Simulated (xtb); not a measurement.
# AlCCl2F3 (AlCl2(CF3)): GFN2-xTB

Aim: an optimisation with harmonic vibrations of AlCCl2F3 (AlCl2(CF3)). 

The calculation is run with xtb 6.7.1.

8 further runs of the same task are left out: 8 set aside as unsound or not needed.

## (1) The system as given

AlCCl2F3: 7 atoms, total charge 0, spin state singlet. SMILES: `F[C](F)(F)[Al]([Cl])[Cl]`. The shape comes from GFN2-xTB, which is rough for such elements, and wasn't checked as a minimum. The run starts from this shape.

Bond lengths: Al1–Cl2 2.008 Å, Al1–Cl3 2.008 Å, Al1–C4 2.096 Å, C4–F5 1.358 Å, C4–F6 1.351 Å, C4–F7 1.357 Å. Angles: Cl2–Al1–Cl3 138.2°, Cl2–Al1–C4 110.7°, Cl3–Al1–C4 111.0°, Al1–C4–F5 110.0°, Al1–C4–F6 119.0°, Al1–C4–F7 110.9°, F5–C4–F6 105.3°, F5–C4–F7 105.3°, F6–C4–F7 105.3°.

## (2) An optimisation with harmonic vibrations at GFN2-xTB

The input, .CHRG:

```
0
```

The input, .UHF:

```
0
```

The input, mol.xyz:

```xyz
7

Al     0.61061000     1.05948000    -0.00841000
Cl     2.59130000     0.73523000     0.06349000
Cl    -0.65164000     2.62135000    -0.00901000
C     -0.43786000    -0.75529000    -0.04558000
F      0.22288000    -1.68954000     0.68548000
F     -0.68555000    -1.34459000    -1.23633000
F     -1.64974000    -0.62663000     0.55037000
```

Launch:

```
$ xtb mol.xyz --gfn 2 --ohess vtight --parallel 1 | tee xtb.out
```

Log:

```text
* xtb version 6.7.1
[...]
          :  # basis functions                  46          :
[...]
          :  # electrons                        42          :
[...]
          :  Hamiltonian                  GFN2-xTB          :
[...]
          :  net charge                          0          :
          :  unpaired electrons                  0          :
[...]
   *** convergence criteria satisfied after 14 iterations ***
[...]
   *** GEOMETRY OPTIMIZATION CONVERGED AFTER 8 ITERATIONS ***
[...]
   *** convergence criteria satisfied after 3 iterations ***
[...]
         ::                     SUMMARY                     ::
         :::::::::::::::::::::::::::::::::::::::::::::::::::::
         :: total energy             -26.638483917810 Eh    ::
         :: gradient norm              0.000100356476 Eh/a0 ::
         :: HOMO-LUMO gap              3.772838042527 eV    ::
         ::.................................................::
         :: SCC energy               -26.698888406635 Eh    ::
         :: -> isotropic ES            0.071587051123 Eh    ::
         :: -> anisotropic ES          0.000724223729 Eh    ::
         :: -> anisotropic XC         -0.023810515785 Eh    ::
         :: -> dispersion             -0.005303190710 Eh    ::
         :: repulsion energy           0.060404488826 Eh    ::
         :: add. restraining           0.000000000000 Eh    ::
         :: total charge              -0.000000000000 e     ::
         :::::::::::::::::::::::::::::::::::::::::::::::::::::
[...]
        21        2.0000           -0.4394031             -11.9568 (HOMO)
        22                         -0.3007540              -8.1839 (LUMO)
[...]
     #   Z          covCN         q      C6AA      α(0)
     1  13 Al       2.366     0.365   102.394    21.289
     2  17 Cl       0.769    -0.043   100.336    15.323
     3  17 Cl       0.769    -0.043   100.337    15.323
     4   6 C        3.164     0.350    20.810     7.455
     5   9 F        0.794    -0.208    11.323     3.975
     6   9 F        0.791    -0.213    11.367     3.983
     7   9 F        0.794    -0.208    11.316     3.974
[...]
     #   Z sym  total        # sym  WBO       # sym  WBO       # sym  WBO
 ---------------------------------------------------------------------------
     1  13 Al   3.817 --     2 Cl   1.467     3 Cl   1.467     4 C    0.697
     2  17 Cl   1.618 --     1 Al   1.467
     3  17 Cl   1.618 --     1 Al   1.467
     4   6 C    3.640 --     6 F    0.942     7 F    0.940     5 F    0.939
                             1 Al   0.697
     5   9 F    1.102 --     4 C    0.939
     6   9 F    1.091 --     4 C    0.942
     7   9 F    1.103 --     4 C    0.940
 ---------------------------------------------------------------------------
[...]
molecular dipole:
                 x           y           z       tot (Debye)
 q only:        0.814       1.410      -0.005
   full:        0.808       1.404       0.022       4.117
molecular quadrupole (traceless):
[...]
 projected vibrational frequencies (cm⁻¹)
eigval :       -0.00    -0.00    -0.00     0.00     0.00     0.00
eigval :        4.36    36.26    56.94   100.64   168.07   231.26
eigval :      284.88   447.58   452.09   483.69   628.00   703.14
eigval :      977.28   984.38  1086.34
 reduced masses (amu)
   1: 28.77   2: 23.85   3: 32.28   4: 30.70   5: 29.17   6: 19.95   7: 23.29   8: 20.25
   9: 26.46  10: 30.03  11: 22.98  12: 27.10  13: 27.60  14: 18.47  15: 18.45  16: 30.98
  17: 18.18  18: 29.46  19: 14.23  20: 14.18  21: 14.30
[...]
         ::                  THERMODYNAMIC                  ::
         :::::::::::::::::::::::::::::::::::::::::::::::::::::
         :: total free energy         -26.660059747313 Eh   ::
         ::.................................................::
         :: total energy              -26.638483917843 Eh   ::
         :: zero point energy           0.015138245155 Eh   ::
         :: G(RRHO) w/o ZPVE           -0.036714074626 Eh   ::
         :: G(RRHO) contrib.           -0.021575829471 Eh   ::
         :::::::::::::::::::::::::::::::::::::::::::::::::::::
[...]
          | TOTAL ENERGY              -26.638483917843 Eh   |
          | TOTAL ENTHALPY            -26.613524723544 Eh   |
          | TOTAL FREE ENERGY         -26.660059747313 Eh   |
          | GRADIENT NORM               0.000100358308 Eh/α |
[...]
```

Standard error:

```text
normal termination of xtb
```

It also wrote vibspectrum:

```text
$vibrational spectrum
#  mode     symmetry     wave number   IR intensity    selection rules
#                         cm**(-1)      (km*mol⁻¹)        IR
     1                      -0.00         0.00000          -
     2                      -0.00         0.00000          -
     3                      -0.00         0.00000          -
     4                       0.00         0.00000          -
     5                       0.00         0.00000          -
     6                       0.00         0.00000          -
     7        a              4.36         0.02146         YES
     8        a             36.26         0.84439         YES
     9        a             56.94         1.39123         YES
    10        a            100.64         2.09738         YES
    11        a            168.07        12.23339         YES
    12        a            231.26         7.87532         YES
    13        a            284.88        31.52883         YES
    14        a            447.58         3.99769         YES
    15        a            452.09         0.50981         YES
    16        a            483.69        74.91396         YES
    17        a            628.00         3.74260         YES
    18        a            703.14        98.30229         YES
    19        a            977.28       204.47415         YES
    20        a            984.38       186.49033         YES
    21        a           1086.34       175.60898         YES
$end
```

It also wrote xtbopt.xyz:

```text
7
 energy: -26.638483917810 gnorm: 0.000100356476 xtb: 6.7.1
Al           0.61310289773633        1.06036702240018       -0.00126735586400
Cl           2.59472623814811        0.73835283068355        0.04522542835681
Cl          -0.65452686645400        2.61767929257205       -0.02761364417021
C           -0.43625068698917       -0.75533645354865       -0.01858465671267
F            0.20470916532958       -1.71914650190834        0.68749763479530
F           -0.66186932248490       -1.29885652075906       -1.23901324949563
F           -1.65989142519868       -0.64304966942228        0.55376584307295
```

Wall time 0.2 s (1 thread of AMD EPYC 9R45 (Zen 5), shared host).

## (3) Outcome

At GFN2-xTB:

```
                      quantity          value
       total energy at the end   -26.63848 Eh
                 dipole moment         4.12 D
                   HOMO energy      -11.96 eV
                   LUMO energy       -8.18 eV
                 HOMO–LUMO gap        3.77 eV
             dispersion energy  -13.92 kJ/mol
mean polarisability (D4 model)     71.3 bohr³
    lowest harmonic wavenumber         4 cm⁻¹
   highest harmonic wavenumber      1086 cm⁻¹
             zero-point energy    39.7 kJ/mol
```

In words: At the final geometry: Bond lengths: Al1–Cl2 2.008 Å, Al1–Cl3 2.008 Å, Al1–C4 2.097 Å, C4–F5 1.356 Å, C4–F6 1.355 Å, C4–F7 1.356 Å. Angles: Cl2–Al1–Cl3 138.4°, Cl2–Al1–C4 110.8°, Cl3–Al1–C4 110.8°, Al1–C4–F5 112.0°, Al1–C4–F6 116.0°, Al1–C4–F7 112.1°, F5–C4–F6 105.2°, F5–C4–F7 105.4°, F6–C4–F7 105.3°. All 15 modes are real, though the softest (4 cm⁻¹) is within numerical noise. Mulliken charges run from -0.21 on F6 to +0.36 on Al1.
